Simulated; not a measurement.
# TlCl: the cost of one run

Method: DFT PBE, scalar-relativistic, plane waves, PAW.

### 1 Starting point

Symmetry: Cmmm, No. 65, orthorhombic system. Conventional cell: a = 6.654 Å, b = 8.994 Å, c = 14.000 Å, α = 90.00°, β = 90.00°, γ = 90.00°. Tl (site symmetry mmm) has 2 Cl at 3.33 Å as nearest neighbours. Around Cl (site symmetry mmm) lie 2 Tl at 3.33 Å.

As a file:

```
Tl Cl
1.0
     5.59408    0.00000    0.00000
    -1.63678    5.34927    0.00000
     0.00000    0.00000   14.00000
Tl Cl
1 1
Direct
  0.50000 0.50000 0.50000
  0.00000 0.00000 0.50000
```

The cell is invented: random sheet by layer group and Wyckoff sites. Lengths come from tabulated atomic sizes and are only a guess.

It is a sheet, periodic along a and b, with vacuum along c; volumes and pressures of the box carry no meaning, and space groups named for it are those of the box.

### 2 Probe: one point on a coarse mesh

File input.yaml:

```yaml
crystal:
  lattice:
    - [5.594084, 0.0, 0.0]
    - [-1.636776, 5.349275, 0.0]
    - [0.0, 0.0, 14.0]
  atoms:
    - { symbol: Tl, position: [0.5, 0.5, 0.5] }
    - { symbol: Cl, position: [0.0, 0.0, 0.5] }
  periodic: [true, true, false]
basis:
  ecutwfc: 420
kpoints:
  mp_grid: { grid: [4, 4, 1] }
hamiltonian:
  xc: pbe
scf:
  occupations: { method: gaussian, width: 0.1 }
  lower_state_search: "off"
output:
  forces: true
  stress: true
  eigenvalues: true
```

Run with:

```
$ dft run input.yaml --threads 1 --pin off --max-ram 2048MiB --backend cpu --events-out ev --progress --plain --runs-dir out
```

What time and memory should one allow on 1 thread of Arm Neoverse V1, shared host?

About 5.4 s, with a peak of 0.61 GiB.
